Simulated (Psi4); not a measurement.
**SiHCl2O (SMILES [O][SiH](Cl)Cl) at UPBE/def2-TZVP (sweep point 3)**

Aim: the energy change on altering one bond length of SiHCl2O at UPBE/def2-TZVP (sweep point 3), from 2 runs. 

The calculation is run with Psi4 1.11.

## (1) The structure to begin with

The species is SiHCl2O (5 atoms), meant as a doublet with charge 0. SMILES: `[O][SiH](Cl)Cl`. The shape is that of a PBE0-D4/def2-TZVP optimisation.

Bond lengths: O1–Si2 1.649 Å, Si2–Cl3 2.028 Å, Si2–Cl4 2.028 Å, Si2–H5 1.479 Å. Angles: O1–Si2–Cl3 111.9°, O1–Si2–Cl4 111.9°, Cl3–Si2–Cl4 108.4°, O1–Si2–H5 101.4°, Cl3–Si2–H5 111.6°, Cl4–Si2–H5 111.6°.

## (2) The energy at UPBE/def2-TZVP (sweep point 3)

File cl2hosi.inp:

```
memory 1.6 GB

molecule molecule1 {
  0 2
  O      0.17404378    -1.35871308     2.86690350
  Si     0.15930391    -0.07558904     0.02815692
  Cl    -0.98964957     3.58027512     0.11489535
  Cl    -2.10156442    -1.99573976    -2.39957423
  H      2.85197467    -0.28931707    -0.68842723
  units bohr
  symmetry c1
}

set globals {
  reference            uks
  puream               true
  scf_type             pk
  dft_radial_points    99
  dft_spherical_points 590
  maxiter              100
}

energy("pbe/def2-TZVP")
```

Command:

```
$ psi4 -n 1 cl2hosi.inp cl2hosi.out
```

cl2hosi.out:

```text
[...]
  Running in c1 symmetry.
[...]
  Nuclear repulsion =  266.665462402064918
[...]
  Multiplicity = 2
[...]
  Nalpha       = 29
  Nbeta        = 28
[...]
    Number of basis functions: 148
[...]
   @UKS iter   1: -1284.67621274703174    3.38384e-01   7.24296e-03 ADIIS/DIIS
[...]
   @UKS iter  16: -1285.24628234358761   -8.70164e-08   4.76057e-07 DIIS
[...]
   @S^2 Observed:                7.529374857E-01
[...]
    Orbital Energies [Eh]
    ---------------------
    Alpha Occupied:
       1A   -100.680377     2A   -100.680364     3A    -65.494345
       4A    -18.822791     5A     -9.196036     6A     -9.196021
       7A     -7.016698     8A     -7.016684     9A     -7.010427
      10A     -7.010414    11A     -7.010183    12A     -7.010170
      13A     -5.134495    14A     -3.545859    15A     -3.544426
      16A     -3.543866    17A     -0.922858    18A     -0.792000
      19A     -0.770671    20A     -0.500948    21A     -0.416599
      22A     -0.399020    23A     -0.383288    24A     -0.353391
      25A     -0.327704    26A     -0.325965    27A     -0.312408
      28A     -0.310217    29A     -0.294393
    Alpha Virtual:
[...]
  @UKS Final Energy: -1285.24628234358761
   => Energetics <=
    Nuclear Repulsion Energy =            266.6654624020649180
    One-Electron Energy =               -2307.4991810595756760
    Two-Electron Energy =                 841.4057779718924621
    DFT Exchange-Correlation Energy =     -85.8183416579691283
    Empirical Dispersion Energy =           0.0000000000000000
    VV10 Nonlocal Energy =                  0.0000000000000000
    Total Energy =                      -1285.2462823435876089
[...]
 Multipole Moments:
 ------------------------------------------------------------------------------------
     Multipole            Electronic (a.u.)      Nuclear  (a.u.)        Total (a.u.)
 ------------------------------------------------------------------------------------
 L = 1.  Multiply by 2.5417464519 to convert [e a0] to [Debye]
 Dipole X            :         -2.2649955            2.5234885            0.2584930
 Dipole Y            :          0.9299132           -0.7906295            0.1392836
 Dipole Z            :         -1.0609061            0.6373724           -0.4235338
 Magnitude           :                                                    0.5153634
[...]
```

Wall time 51 s (1 thread of AMD EPYC 7R43 (Zen 3), shared host); peak memory 1.2 GiB.

## (3) The distorted shape, same level

File input.in:

```
memory 1.6 GB

molecule geom {
  0 2
  O     -1.98011928    -1.18772877     3.44017838
  Si    -1.99485915     0.09539526     0.60143180
  Cl    -3.14381263     3.75125943     0.68817022
  Cl    -4.25572748    -1.82475545    -1.82629936
  H      2.85197467    -0.28931707    -0.68842723
  units bohr
  symmetry c1
}

set reference uks
set puream true
set scf_type pk
set dft_radial_points 99
set dft_spherical_points 590
set maxiter 100

e, wfn = energy("pbe/def2-TZVP", return_wfn=True)
```

Command:

```
$ psi4 -n 1 input.in input.out
```

input.out:

```text
[...]
  Running in c1 symmetry.
[...]
  Nuclear repulsion =  262.388278496149383
[...]
  Multiplicity = 2
[...]
  Nalpha       = 29
  Nbeta        = 28
[...]
    Number of basis functions: 148
[...]
   @UKS iter   1: -1284.63834907026194    2.29816e-01   7.30896e-03 DIIS/ADIIS
[...]
   @UKS iter  13: -1285.16897331358382   -2.09466e-07   5.69332e-07 DIIS
[...]
   @S^2 Observed:                8.129758361E-01
[...]
    Orbital Energies [Eh]
    ---------------------
    Alpha Occupied:
       1A   -100.694200     2A   -100.694195     3A    -65.514982
       4A    -18.756456     5A     -9.209257     6A     -9.209249
       7A     -7.030345     8A     -7.030339     9A     -7.023728
      10A     -7.023723    11A     -7.022971    12A     -7.022967
      13A     -5.150800    14A     -3.563501    15A     -3.561347
      16A     -3.558441    17A     -0.854143    18A     -0.797873
      19A     -0.780515    20A     -0.483619    21A     -0.404035
      22A     -0.369460    23A     -0.357123    24A     -0.330011
      25A     -0.326877    26A     -0.317109    27A     -0.314675
      28A     -0.281447    29A     -0.256398
    Alpha Virtual:
[...]
  @UKS Final Energy: -1285.16897331358382
   => Energetics <=
    Nuclear Repulsion Energy =            262.3882784961493826
    One-Electron Energy =               -2298.9193102206431831
    Two-Electron Energy =                 837.0615916123655325
    DFT Exchange-Correlation Energy =     -85.6995332014554947
    Empirical Dispersion Energy =           0.0000000000000000
    VV10 Nonlocal Energy =                  0.0000000000000000
    Total Energy =                      -1285.1689733135838196
[...]
 Multipole Moments:
 ------------------------------------------------------------------------------------
     Multipole            Electronic (a.u.)      Nuclear  (a.u.)        Total (a.u.)
 ------------------------------------------------------------------------------------
 L = 1.  Multiply by 2.5417464519 to convert [e a0] to [Debye]
 Dipole X            :         -3.2068516            3.6008073            0.3939557
 Dipole Y            :          1.2930800           -0.8761405            0.4169395
 Dipole Z            :         -1.4495179            0.3506718           -1.0988461
 Magnitude           :                                                    1.2395573
[...]
```

It took 41 s on 1 thread of AMD EPYC 7R43 (Zen 3), shared host; peak memory 1.2 GiB.

## (4) Results

Level: UPBE/def2-TZVP (sweep point 3).

```
                                                          quantity           value
                                         first shape: total energy  -1285.24628 Eh
                                        first shape: dipole moment          1.31 D
                   first shape: HOMO energy (highest over α and β)        -7.73 eV
                    first shape: LUMO energy (lowest over α and β)        -7.13 eV
                                                 first shape: ⟨S²⟩           0.753
                                     distorted shape: total energy  -1285.16897 Eh
                                    distorted shape: dipole moment          3.15 D
               distorted shape: HOMO energy (highest over α and β)        -6.81 eV
                distorted shape: LUMO energy (lowest over α and β)        -5.87 eV
                                             distorted shape: ⟨S²⟩           0.813
energy change with the Si2–H5 bond stretched from 1.479 to 2.662 Å        2.104 eV
```

**Reading.** With the Si2–H5 bond stretched from 1.479 to 2.662 Å the energy rises by 2.10 eV (203 kJ/mol). The first shape isn't relaxed at this level, so the change isn't measured from a minimum.
